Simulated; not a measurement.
# Sn4SeS3: what a guessed cell relaxes into, part 2 of 2

Aim: relax a trial structure of Sn4SeS3 and see where it ends.

DFT PBE, scalar-relativistic, plane waves, PAW. The steps go on from the part before.

## Step 4: Relaxation on the finer mesh

The end of the coarse run is made exact in the group found at a tolerance of 0.06 Å and reduced to its primitive cell.

Contents of input.yaml:

```yaml
crystal:
  lattice:
    - [2.0896565202, 1.2064637544, 13.5809104552]
    - [-2.0896565202, 1.2064637544, 13.5809104552]
    - [0.0, -2.4129275089, 13.5809104552]
  atoms:
    - { symbol: Sn, position: [0.622423551, 0.622423551, 0.622423551] }
    - { symbol: Sn, position: [0.8740974864, 0.8740974864, 0.8740974864] }
    - { symbol: Sn, position: [0.1259025136, 0.1259025136, 0.1259025136] }
    - { symbol: Sn, position: [0.377576449, 0.377576449, 0.377576449] }
    - { symbol: Se, position: [0.0, 0.0, 0.0] }
    - { symbol: S, position: [0.2482801202, 0.2482801202, 0.2482801202] }
    - { symbol: S, position: [0.5, 0.5, 0.5] }
    - { symbol: S, position: [0.7517198798, 0.7517198798, 0.7517198798] }
basis:
  ecutwfc: 420
kpoints:
  mp_grid: { grid: [12, 12, 12] }
hamiltonian:
  xc: pbe
scf:
  occupations: { method: gaussian, width: 0.01 }
output:
  forces: true
  stress: true
  eigenvalues: true
relax:
  adjacent_minimum: "off"
  f_tol: 0.01
  max_steps: 80
  cell: { stress_tol: 0.05 }
```

Launch:

```
> dft run input.yaml --threads 1 --pin off --max-ram 2560MiB --backend cpu --events-out ev --progress --plain --runs-dir out
```

Standard output:

```text
Warning: RAYON_NUM_THREADS=1 ignored (pool sized by the plan → 1); use --threads N
basis.fft_grid_basis auto: the FFT boxes are laid along the combinations [[1, 0, -1], [0, 1, -1], [0, 0, 1]] of the cell's own vectors, 4.179, 4.179 and 13.794 Å long. The dense box has 30×30×96 points. Along the cell's own vectors, as sized, it would have 96×96×96, 10.24 times as many. Of the 12 symmetry operations that the crystal satisfies within crystal.symmetry.tolerance (time reversal apart; of a slab, those that keep its plane) the dense box along the cell's own vectors carries 12, and the one as laid loses 8 of those. basis.fft_grid_basis: typed keeps the cell's own vectors: state it where this run's energies or levels are differenced outside the engine with another run's, or held beside a run that keeps those vectors.
Engine: dft, aarch64-unknown-linux-gnu
Pseudopotentials: kind: paw
Pseudopotential: Sn, paw, valence charge 14, recommended cutoff 420 eV (normal), Sn.paw
Pseudopotential: Se, paw, valence charge 16, recommended cutoff 420 eV (normal), Se.paw
Pseudopotential: S, paw, valence charge 6, recommended cutoff 420 eV (normal), S.paw
Functional definition: PBE
  parameter kappa = 0.804
  parameter beta = 0.06672455060314922
  exchange = pbe_x(kappa = kappa, mu = beta*pi^2/3)
  correlation = pbe_c(beta = beta)
Crystal: 8 atoms, lattice volume = 205.433 Å³
Basis set: ecut = 420 eV, 3951 PW (Γ), FFT grids on a1−a3, a2−a3, a3, exchange–correlation on 60×60×192 points (8 copies of the dense FFT grid, shifted against one another)
Bands: 54, of which v1, the nominal top of the filled ones, is band 45 counted from 1 (44 counted from 0)
Symmetry: 12 space group operations
Space group: R-3m (ITA 166), of the structure as read, at distance tolerance 5.9e-5 Å
k-points: 189 of 1728
Non-local potential: Sn, projectors of the file, l = 0: 2, l = 1: 2, l = 2: 2, l = 3: 2
Non-local potential: Se, projectors of the file, l = 0: 2, l = 1: 2, l = 2: 3, l = 3: 1
Non-local potential: S, projectors of the file, l = 0: 2, l = 1: 2, l = 2: 2
PAW form: soft (Blöchl's): semilocal exchange-correlation on the pseudo side does not see the compensation charge
PAW one-centre angular grid: Sn, 590 points (default); XC on 64 Gauss nodes
PAW one-centre angular grid: Se, 590 points (default); XC on 64 Gauss nodes
PAW one-centre angular grid: S, 110 points (default); XC on 64 Gauss nodes
Initial density: superposition of atomic densities (neutral atoms: chi_scale 0, normalization atom), corrected by the library's trained network
Initial wavefunctions: pseudopotential atomic-orbital guess
Functional: x = pbe(κ = 0.804, μ = 0.2195149727645171), c = pbe(β = 0.06672455060314922)
SCF iter   1: F=—  HF=-32275.426530 eV  |F-HF|=—  |Δ(HF+E_count)|=         —  Δρ=8.35e-4  dr2=2.58e-3  ethr=1.77e-3  ⟨swp⟩=6.1  Hψ=39508  notcnv=0
preconditioner: auto → Resta (q_TF=auto, 2.378 Å⁻¹)  ε∞=3.0  [insulator: Δε(μ)=0.244 eV  Ē_g=16.189 eV  σ=0.010 eV  W_gap=1.00  n_scr=52 (ndim 8)  ℏωp=23.2 eV  f_vac=0.001  D(μ)=0.00/eV (n_scr^D=0)  ε∞_Penn≈3.0]
SCF iter   2: F=—  HF=-32275.423616 eV  |F-HF|=—  |Δ(HF+E_count)|=   2.91e-3  Δρ=5.59e-4  dr2=7.86e-4  ethr=2.87e-6  ⟨swp⟩=2.6  Hψ=21742  notcnv=0  defer=664
SCF iter   3: F=—  HF=-32275.423678 eV  |F-HF|=—  |Δ(HF+E_count)|=   6.16e-5  Δρ=1.90e-4  dr2=9.36e-5  ethr=8.74e-7  ⟨swp⟩=3.1  Hψ=17970  notcnv=0  defer=664
SCF iter   4: F=—  HF=-32275.423558 eV  |F-HF|=—  |Δ(HF+E_count)|=   1.20e-4  Δρ=6.88e-5  dr2=9.12e-6  ethr=1.04e-7  ⟨swp⟩=2.0  Hψ=17920  notcnv=0  defer=664
SCF iter   5: F=—  HF=-32275.423561 eV  |F-HF|=—  |Δ(HF+E_count)|=   3.54e-6  Δρ=1.69e-5  dr2=1.01e-6  ethr=1.01e-8  ⟨swp⟩=2.0  Hψ=18047  notcnv=0  defer=664
SCF iter   6: F=-32275.423561 eV  HF=-32275.423561 eV  |F-HF|=1.72e-7  |Δ(HF+E_count)|=   9.66e-8  Δρ=6.74e-6  dr2=9.68e-8  ethr=1.11e-10  ⟨swp⟩=8.5  Hψ=58169  notcnv=0
SCF 1 converged in 6 iterations: F = -32275.423561 eV  dr2 = 9.68e-8
relax step   1: F+E_penalty+E_count = -32275.42356143 eV  Δ(F+E_penalty+E_count) = +0.000e0 eV  max|allowed force component| = 8.054e-3 eV/Å  Δτ_max = 0.0000 Å  P = +0.047 GPa  Ω = 205.433 Å³  (6 SCF iters, dr2 threshold 1.00e-7 eV, accepted)
Crystal: 8 atoms, lattice volume = 205.754 Å³
Initial density: handed on by an earlier stage of this run
Initial wavefunctions: those handed on with the density
iter 1 solved again at ethr=2.52e-7 eV; its pass at ethr=3.10e-3 eV (dr2=2.27e-4 eV) is discarded
SCF iter   1: F=—  HF=-32275.423975 eV  |F-HF|=—  |Δ(HF+E_count)|=         —  Δρ=2.25e-4  dr2=2.03e-4  ethr=2.52e-7  ⟨swp⟩=3.3  Hψ=50269  notcnv=0
preconditioner: auto → Resta (q_TF=auto, 2.377 Å⁻¹)  ε∞=3.0  [insulator: Δε(μ)=0.228 eV  Ē_g=16.187 eV  σ=0.010 eV  W_gap=1.00  n_scr=52 (ndim 8)  ℏωp=23.2 eV  f_vac=0.001  D(μ)=0.00/eV (n_scr^D=0)  ε∞_Penn≈3.0]
SCF iter   2: F=—  HF=-32275.423958 eV  |F-HF|=—  |Δ(HF+E_count)|=   1.65e-5  Δρ=1.13e-4  dr2=2.94e-5  ethr=2.25e-7  ⟨swp⟩=1.8  Hψ=10618  notcnv=0
SCF iter   3: F=—  HF=-32275.423812 eV  |F-HF|=—  |Δ(HF+E_count)|=   1.46e-4  Δρ=5.62e-5  dr2=7.62e-6  ethr=3.27e-8  ⟨swp⟩=1.1  Hψ=10220  notcnv=0
SCF iter   4: F=—  HF=-32275.423814 eV  |F-HF|=—  |Δ(HF+E_count)|=   1.40e-6  Δρ=7.52e-6  dr2=1.34e-7  ethr=8.46e-9  ⟨swp⟩=2.0  Hψ=13791  notcnv=0
iter 5 did not close the SCF: its close was put off for the readings that it lacked (scf_convergence_deferred on its scf_iter line)
SCF iter   5: F=-32275.423814 eV  HF=-32275.423814 eV  |F-HF|=4.78e-9  |Δ(HF+E_count)|=   9.96e-8  Δρ=2.08e-6  dr2=2.00e-8  ethr=1.48e-10  ⟨swp⟩=2.0  Hψ=14043  notcnv=0
SCF iter   6: F=-32275.423814 eV  HF=-32275.423814 eV  |F-HF|=1.55e-9  |Δ(HF+E_count)|=   9.01e-9  Δρ=6.46e-7  dr2=1.41e-9  ethr=2.22e-11  ⟨swp⟩=3.2  Hψ=40318  notcnv=0
SCF 2 converged in 6 iterations: F = -32275.423814 eV  dr2 = 1.41e-9
relax step   2: F+E_penalty+E_count = -32275.42381364 eV  Δ(F+E_penalty+E_count) = -2.522e-4 eV  max|allowed force component| = 1.425e-2 eV/Å  Δτ_max = 0.0069 Å  P = -0.031 GPa  Ω = 205.754 Å³  energy of the carried Pulay correction = -4.578e-5 eV  (6 SCF iters, dr2 threshold 6.54e-8 eV, accepted)
Crystal: 8 atoms, lattice volume = 205.655 Å³
iter 1 solved again at ethr=3.93e-8 eV; its pass at ethr=3.10e-3 eV (dr2=3.54e-5 eV) is discarded
SCF iter   1: F=—  HF=-32275.424080 eV  |F-HF|=—  |Δ(HF+E_count)|=         —  Δρ=1.23e-4  dr2=3.43e-5  ethr=3.93e-8  ⟨swp⟩=3.3  Hψ=47868  notcnv=0  defer=2
preconditioner: auto → Resta (q_TF=auto, 2.377 Å⁻¹)  ε∞=3.0  [insulator: Δε(μ)=0.231 eV  Ē_g=16.189 eV  σ=0.010 eV  W_gap=1.00  n_scr=52 (ndim 8)  ℏωp=23.2 eV  f_vac=0.001  D(μ)=0.00/eV (n_scr^D=0)  ε∞_Penn≈3.0]
SCF iter   2: F=—  HF=-32275.424024 eV  |F-HF|=—  |Δ(HF+E_count)|=   5.57e-5  Δρ=6.30e-5  dr2=9.15e-6  ethr=3.81e-8  ⟨swp⟩=2.3  Hψ=17777  notcnv=0
SCF iter   3: F=—  HF=-32275.423920 eV  |F-HF|=—  |Δ(HF+E_count)|=   1.04e-4  Δρ=2.58e-5  dr2=1.77e-6  ethr=1.02e-8  ⟨swp⟩=1.2  Hψ=10257  notcnv=0
SCF iter   4: F=—  HF=-32275.423920 eV  |F-HF|=—  |Δ(HF+E_count)|=   1.61e-7  Δρ=3.87e-6  dr2=3.58e-8  ethr=1.97e-9  ⟨swp⟩=2.0  Hψ=12888  notcnv=0
iter 5 did not close the SCF: its close was put off for the readings that it lacked (scf_convergence_deferred on its scf_iter line)
SCF iter   5: F=-32275.423920 eV  HF=-32275.423920 eV  |F-HF|=3.53e-10  |Δ(HF+E_count)|=   2.27e-8  Δρ=1.28e-6  dr2=4.97e-9  ethr=3.98e-11  ⟨swp⟩=2.0  Hψ=17766  notcnv=0
SCF iter   6: F=-32275.423920 eV  HF=-32275.423920 eV  |F-HF|=1.09e-10  |Δ(HF+E_count)|=   3.05e-9  Δρ=2.79e-7  dr2=2.24e-10  ethr=5.53e-12  ⟨swp⟩=3.4  Hψ=39090  notcnv=0
SCF 3 converged in 6 iterations: F = -32275.423920 eV  dr2 = 2.24e-10
relax step   3: F+E_penalty+E_count = -32275.42391993 eV  Δ(F+E_penalty+E_count) = -1.063e-4 eV  max|allowed force component| = 3.311e-3 eV/Å  Δτ_max = 0.0041 Å  P = -0.007 GPa  Ω = 205.655 Å³  energy of the carried Pulay correction = -3.168e-5 eV  (6 SCF iters, dr2 threshold 1.27e-8 eV, accepted)
Initial wavefunctions: pseudopotential atomic-orbital guess (no wavefunctions were taken with the density)
iter 1 solved again at ethr=1.67e-7 eV; its pass at ethr=3.10e-3 eV (dr2=1.50e-4 eV) is discarded
SCF iter   1: F=—  HF=-32275.423872 eV  |F-HF|=—  |Δ(HF+E_count)|=         —  Δρ=7.93e-5  dr2=2.73e-7  ethr=1.67e-7  ⟨swp⟩=3.3  Hψ=65383  notcnv=0
SCF iter   2: F=—  HF=-32275.423893 eV  |F-HF|=—  |Δ(HF+E_count)|=   2.00e-5  Δρ=4.00e-5  dr2=6.91e-8  ethr=3.03e-10  ⟨swp⟩=2.7  Hψ=18577  notcnv=0
SCF iter   3: F=—  HF=-32275.423953 eV  |F-HF|=—  |Δ(HF+E_count)|=   6.03e-5  Δρ=1.92e-6  dr2=1.84e-9  ethr=7.68e-11  ⟨swp⟩=2.3  Hψ=14589  notcnv=0
SCF iter   4: F=—  HF=-32275.423953 eV  |F-HF|=—  |Δ(HF+E_count)|=   8.46e-8  Δρ=2.76e-7  dr2=8.02e-11  ethr=2.05e-12  ⟨swp⟩=2.0  Hψ=17536  notcnv=0
iter 5 did not close the SCF: its close was put off for the readings that it lacked (scf_convergence_deferred on its scf_iter line)
SCF iter   5: F=-32275.423953 eV  HF=-32275.423953 eV  |F-HF|=7.28e-12  |Δ(HF+E_count)|=  2.18e-11  Δρ=8.68e-8  dr2=1.07e-11  ethr=1.00e-12  ⟨swp⟩=1.0  Hψ=10206  notcnv=0
iter 6 did not close the SCF: its close was put off for the readings that it lacked (scf_convergence_deferred on its scf_iter line)
SCF iter   6: F=-32275.423953 eV  HF=-32275.423953 eV  |F-HF|=3.64e-12  |Δ(HF+E_count)|=  1.46e-11  Δρ=1.39e-8  dr2=2.07e-12  ethr=1.00e-12  ⟨swp⟩=1.0  Hψ=10206  notcnv=0
iter 7 did not close the SCF: its close was put off for the readings that it lacked (scf_convergence_deferred on its scf_iter line)
SCF iter   7: F=-32275.423953 eV  HF=-32275.423953 eV  |F-HF|=0.00e0  |Δ(HF+E_count)|=  3.64e-12  Δρ=1.02e-8  dr2=1.96e-13  ethr=1.00e-12  ⟨swp⟩=1.0  Hψ=10206  notcnv=0
iter 8 did not close the SCF: its close was put off for the readings that it lacked (scf_convergence_deferred on its scf_iter line)
SCF iter   8: F=-32275.423953 eV  HF=-32275.423953 eV  |F-HF|=0.00e0  |Δ(HF+E_count)|=  3.64e-12  Δρ=4.30e-9  dr2=2.26e-14  ethr=1.00e-12  ⟨swp⟩=1.0  Hψ=10206  notcnv=0
SCF iter   9: F=-32275.423953 eV  HF=-32275.423953 eV  |F-HF|=7.28e-12  |Δ(HF+E_count)|=  7.28e-12  Δρ=1.59e-9  dr2=3.24e-15  ethr=1.00e-12  ⟨swp⟩=1.5  Hψ=21444  notcnv=0
SCF 4 converged in 9 iterations: F = -32275.423953 eV  dr2 = 3.24e-15
relax step   4: F+E_penalty+E_count = -32275.42395288 eV  Δ(F+E_penalty+E_count) = -3.295e-5 eV  max|allowed force component| = 3.308e-3 eV/Å  Δτ_max = 0.0000 Å  P = -0.007 GPa  Ω = 205.655 Å³  stress off target by 9.59e-3 GPa  SCF on the basis re-selected at this cell (its energy is not comparable with the rows above)  (9 SCF iters)
basis re-selected at this cell: Δ(F+E_penalty+E_count) = -3.295e-5 eV, ΔP = -0.000 GPa vs the last step (what re-selecting the basis moved, of the pressure what is left beyond the Pulay correction that the steps carried, after the strain that the cell walked since its last selection, with what the two solves' SCF thresholds leave and, on support functions, any second-order correction that the steps lacked; it is no measure of the basis error at this ecutwfc). This SCF's stress stands 9.59e-3 GPa from its target on what of the cell is left free (relax.cell.stress_tol is 5.00e-2 GPa) and its largest allowed force component is 3.31e-3 eV/Å (relax.f_tol is 1.00e-2 eV/Å): within both
SCF converged after 9 iterations
Free energy (F): -32275.423953 eV
Harris-Foulkes:  -32275.423953 eV  (|F-HF|=7.28e-12)
Internal energy: -32275.423953 eV  (E = F + TS)
E sigma→0 (E₀):  -32275.423953 eV
Fermi energy:    8.652950 eV
--- Per-component energies (eV) ---
  E_band       = -807.113190
  E_kinetic    = 1174.088330
  E_local      = -7259.125710  (includes V_loc(G=0)·N_el)
  E_nonlocal   = -641.991352
  E_hartree    = 3927.776010
  E_xc         = -1928.333221
  E_vxc        = -745.876217  (∫ρ·V_xc dr)
  E_paw        = -20240.655338  (= ΣΔE_a)
  E_vpaw       = -1189.759646  (= ΣTr[D̂ρ^β])
  E_aug_tail   = -0.000615  (compensation charges beyond the density's cutoff)
  E_ewald      = -7307.182057
  E_smearing   = -0.000000  (= −TS)
  E_closure    = -0.000000  (closes the sum)
  Σ components = -32275.423953   (vs F -32275.423953, Δ=0.00e0)
--- Forces (eV/Å), atoms counted from 1 ---
  atom   1  Sn     0.00000000    -0.00000000     0.00330840
  atom   2  Sn     0.00000000    -0.00000000     0.00107335
  atom   3  Sn     0.00000000     0.00000000    -0.00107335
  atom   4  Sn     0.00000000     0.00000000    -0.00330840
  atom   5  Se    -0.00000000     0.00000000    -0.00000000
  atom   6  S      0.00000000     0.00000000    -0.00042659
  atom   7  S      0.00000000     0.00000000    -0.00000000
  atom   8  S      0.00000000    -0.00000000     0.00042659
  max |Σ_I F_I| component: 3.25e-19 eV/Å
--- Stress (GPa, compression-positive) ---
       -0.006395       0.000000       0.000000
        0.000000      -0.006395       0.000000
        0.000000       0.000000      -0.009587
  P = ⅓ Tr σ = -0.0075 GPa (-0.075 kbar)
--- Band table (eV; the first three rows and the last of 189) ---
  k-point 0: bands = ["-39.1894", "-39.1861", "-39.1861", "-39.1724", "-39.1724", "-13.2079", "-13.2067", "-13.2067", "-13.2067", "-13.2050", "-13.2050", "-13.2000", "-13.2000", "-13.1946", "-13.1946", "-13.1907", "-13.1907", "-13.1887", "-13.1887", "-13.1874", "-13.1855", "-13.1794", "-13.1794", "-13.1754", "-13.1754", "-5.3480", "-4.9501", "-4.8729", "-4.3211", "0.3755", "1.7333", "1.7603", "3.4782", "5.9291", "5.9291", "5.9852", "5.9852", "6.0402", "6.0662", "6.0662", "6.5773", "6.5773", "7.3447", "7.3638", "8.4761", "8.9818", "9.8522", "9.8522", "10.6779", "10.7060", "10.9918", "10.9918", "11.1174", "11.1174"]
  k-point 1: bands = ["-39.1894", "-39.1861", "-39.1861", "-39.1724", "-39.1724", "-13.2078", "-13.2074", "-13.2066", "-13.2055", "-13.2045", "-13.2043", "-13.2010", "-13.1999", "-13.1953", "-13.1943", "-13.1914", "-13.1898", "-13.1890", "-13.1877", "-13.1864", "-13.1849", "-13.1798", "-13.1795", "-13.1763", "-13.1754", "-5.3011", "-4.9148", "-4.8273", "-4.2945", "0.4443", "1.6632", "1.8023", "3.2011", "5.5316", "5.7375", "5.7676", "5.9277", "5.9995", "6.0475", "6.0891", "6.3889", "6.5510", "7.5649", "7.6772", "8.2252", "8.9472", "9.9931", "10.0659", "10.1035", "10.6133", "10.6968", "11.5403", "11.6405", "11.8718"]
  k-point 2: bands = ["-39.1894", "-39.1862", "-39.1861", "-39.1724", "-39.1724", "-13.2103", "-13.2080", "-13.2063", "-13.2039", "-13.2038", "-13.2022", "-13.2022", "-13.1984", "-13.1963", "-13.1938", "-13.1934", "-13.1902", "-13.1871", "-13.1848", "-13.1844", "-13.1840", "-13.1799", "-13.1797", "-13.1781", "-13.1753", "-5.1655", "-4.8091", "-4.7026", "-4.2221", "0.6481", "1.5002", "1.8459", "2.5935", "4.9102", "5.0611", "5.4326", "5.5672", "5.7429", "5.9880", "6.0592", "6.5058", "6.8509", "7.2217", "7.3412", "8.0982", "9.5232", "9.7986", "10.0955", "10.3406", "10.6159", "11.3494", "11.7980", "12.0763", "12.1135"]
  k-point 188: bands = ["-39.1894", "-39.1861", "-39.1861", "-39.1724", "-39.1724", "-13.2079", "-13.2067", "-13.2066", "-13.2066", "-13.2049", "-13.2049", "-13.2001", "-13.2001", "-13.1949", "-13.1949", "-13.1909", "-13.1909", "-13.1883", "-13.1883", "-13.1874", "-13.1855", "-13.1789", "-13.1789", "-13.1758", "-13.1758", "-5.2564", "-5.2034", "-4.5714", "-4.4661", "0.7308", "0.8240", "2.8443", "2.8800", "5.9279", "5.9279", "5.9851", "5.9851", "6.0688", "6.0688", "6.5289", "6.5601", "6.5746", "6.5746", "8.0007", "8.0519", "9.5591", "9.6342", "10.1253", "10.1253", "10.2311", "10.2311", "12.0599", "12.0867", "12.1634"]
--- Relaxed structure (3 steps of the walk, 3 accepted, 1 SCFs on fresh bases) ---
  F+E_penalty+E_count = -32275.42395288 eV   max|allowed force component| = 3.308e-3 eV/Å   (the final SCF, on the basis selected at the relaxed cell)
  cell:  # Å, volume = 205.6549 Å³
    - [2.0873016420435047, 1.2051041648970444, 13.626299103149499]
    - [-2.0873016420435047, 1.2051041648970444, 13.626299103149499]
    - [3.247441005241856e-33, -2.4102083298442545, 13.626299103145062]
  atoms:
    - { symbol: Sn, position: [0.6224546208697996, 0.6224546208697996, 0.6224546208697996] }
    - { symbol: Sn, position: [0.8741501423584509, 0.8741501423584509, 0.8741501423584509] }
    - { symbol: Sn, position: [0.12584985764154882, 0.12584985764154882, 0.1258498576415488] }
    - { symbol: Sn, position: [0.37754537913020025, 0.37754537913020025, 0.37754537913020014] }
    - { symbol: Se, position: [5.322186982317212e-21, 5.322186982317221e-21, 5.322186982247784e-21] }
    - { symbol: S, position: [0.24835066458772945, 0.24835066458772945, 0.24835066458772945] }
    - { symbol: S, position: [0.5, 0.5, 0.49999999999999994] }
    - { symbol: S, position: [0.7516493354122703, 0.7516493354122703, 0.7516493354122703] }
```

It took 6.6 min on 1 thread of Arm Neoverse V2, shared host; peak memory 1.4 GiB.

The steps of the relaxation:

```
step  energy from step 1 (eV/cell)  largest force component (eV/Å)  pressure (GPa)  volume (Å³)
   1                        0.0000                          0.0081            0.05       205.43
   2                       -0.0003                          0.0143           -0.03       205.75
   3                       -0.0004                          0.0033           -0.01       205.65
   4                       -0.0004                          0.0033           -0.01       205.65
```

Step 1 is the start. Step 4 repeats the geometry before it on a plane-wave basis chosen anew for that cell, so its energy need not be comparable with the rows above.

Lengths and angles in the start's conventional setting:

|  | before | after | change |
| --- | --- | --- | --- |
| a (Å) | 4.179 | 4.175 | -0.1 % |
| b (Å) | 4.179 | 4.175 | -0.1 % |
| c (Å) | 40.743 | 40.879 | +0.3 % |
| volume (Å³/atom) | 25.68 | 25.71 | +0.1 % |
| shortest distance (Å) | 2.929 | 2.930 | 0.0 % |
| space group (0.01 Å) | R-3m | R-3m | same |

Forces and stress were held to the start's 12 operations: a distortion of lower symmetry was not tested.

## Step 5: Changing settings: mixing.algorithm msr1, mixing.beta 0.7

Contents of input.yaml:

```yaml
crystal:
  lattice:
    - [2.087301642, 1.2051041649, 13.6262991031]
    - [-2.087301642, 1.2051041649, 13.6262991031]
    - [0.0, -2.4102083298, 13.6262991031]
  atoms:
    - { symbol: Sn, position: [0.6224546209, 0.6224546209, 0.6224546209] }
    - { symbol: Sn, position: [0.8741501424, 0.8741501424, 0.8741501424] }
    - { symbol: Sn, position: [0.1258498576, 0.1258498576, 0.1258498576] }
    - { symbol: Sn, position: [0.3775453791, 0.3775453791, 0.3775453791] }
    - { symbol: Se, position: [0.0, 0.0, 0.0] }
    - { symbol: S, position: [0.2483506646, 0.2483506646, 0.2483506646] }
    - { symbol: S, position: [0.5, 0.5, 0.5] }
    - { symbol: S, position: [0.7516493354, 0.7516493354, 0.7516493354] }
basis:
  ecutwfc: 420
kpoints:
  mp_grid: { grid: [12, 12, 12] }
hamiltonian:
  xc: pbe
scf:
  occupations: { method: gaussian, width: 0.01 }
  mixing: { algorithm: msr1, beta: 0.7 }
output:
  forces: true
  eigenvalues: true
  stress: true
```

Launch:

```
> dft run input.yaml --threads 1 --pin off --max-ram 2560MiB --backend cpu --events-out ev --progress --plain --runs-dir out
```

Standard output (excerpt; [...] marks lines left out):

```text
Warning: RAYON_NUM_THREADS=1 ignored (pool sized by the plan → 1); use --threads N
[...]
[... 5 set-up lines as earlier in the session ...]
[...]
Crystal: 8 atoms, lattice volume = 205.655 Å³
Basis set: ecut = 420 eV, 3951 PW (Γ), FFT grids on a1−a3, a2−a3, a3, exchange–correlation on 60×60×192 points (8 copies of the dense FFT grid, shifted against one another)
Bands: 54, of which v1, the nominal top of the filled ones, is band 45 counted from 1 (44 counted from 0)
[... 2 set-up lines as earlier in the session ...]
k-points: 189 of 1728
[...]
SCF iter   8: F=-32275.423953 eV  HF=-32275.423953 eV  |F-HF|=4.23e-9  |Δ(HF+E_count)|=   1.22e-7  Δρ=2.66e-6  dr2=2.28e-8  ethr=1.11e-10  ⟨swp⟩=9.3  Hψ=42863  notcnv=0
[...]
SCF converged after 8 iterations
Free energy (F): -32275.423953 eV
[...]
E sigma→0 (E₀):  -32275.423953 eV
Fermi energy:    8.652925 eV
[...]
--- Forces (eV/Å), atoms counted from 1 ---
  atom   1  Sn     0.00000000     0.00000000     0.00331376
  atom   2  Sn     0.00000000     0.00000000     0.00107607
  atom   3  Sn     0.00000000    -0.00000000    -0.00107607
  atom   4  Sn     0.00000000    -0.00000000    -0.00331376
  atom   5  Se    -0.00000000     0.00000000     0.00000000
  atom   6  S      0.00000000    -0.00000000    -0.00043908
  atom   7  S     -0.00000000     0.00000000    -0.00000000
  atom   8  S      0.00000000     0.00000000     0.00043908
[...]
--- Stress (GPa, compression-positive) ---
       -0.006358       0.000000       0.000000
        0.000000      -0.006358      -0.000000
        0.000000       0.000000      -0.009569
  P = ⅓ Tr σ = -0.0074 GPa (-0.074 kbar)
--- Band table (eV; the first three rows and the last of 189) ---
[...]
```

Run time: 96 s. Hardware: 1 thread of Arm Neoverse V2, shared host; peak memory 1.4 GiB.

```csv
run,ending,energy change,pressure (GPa),gap (eV),force (eV/Å),cycles,time
step 4,converged,0,0.0,0.23,0.00,-,6.6 min
variant,converged,0.0 meV/atom,0.0,0.23,0.00,8,96 s
```

Same state: the changed mixing leaves the energy within 0.5 meV/atom.

## Step 6: Summary of results

This closing draws on all 2 parts. Changes of volume or cell count from the first structure of part 1.

| quantity | value |
| --- | --- |
| symmetry at the end (tolerance 0.02 Å) | space group R-3m (No. 166) |
| conventional cell | a = 4.175 Å, b = 4.175 Å, c = 40.879 Å, α = 90.00°, β = 90.00°, γ = 120.00° |
| volume | 25.71 Å³/atom |
| energy over the elements, grey Sn | -0.41 eV/atom |
| gap on the mesh | 0.23 eV |

The space group R-3m (No. 166) is kept, and the volume per atom shrinks by 2.7 % from the first guess. It lies below the elements, which doesn't yet make it stable: competing phases were not computed in this session. No finished test with a distortion of lower symmetry is shown, so the end may be a saddle point.

Spin-orbit coupling is left out, though the cell holds Sn; it can move the gap.
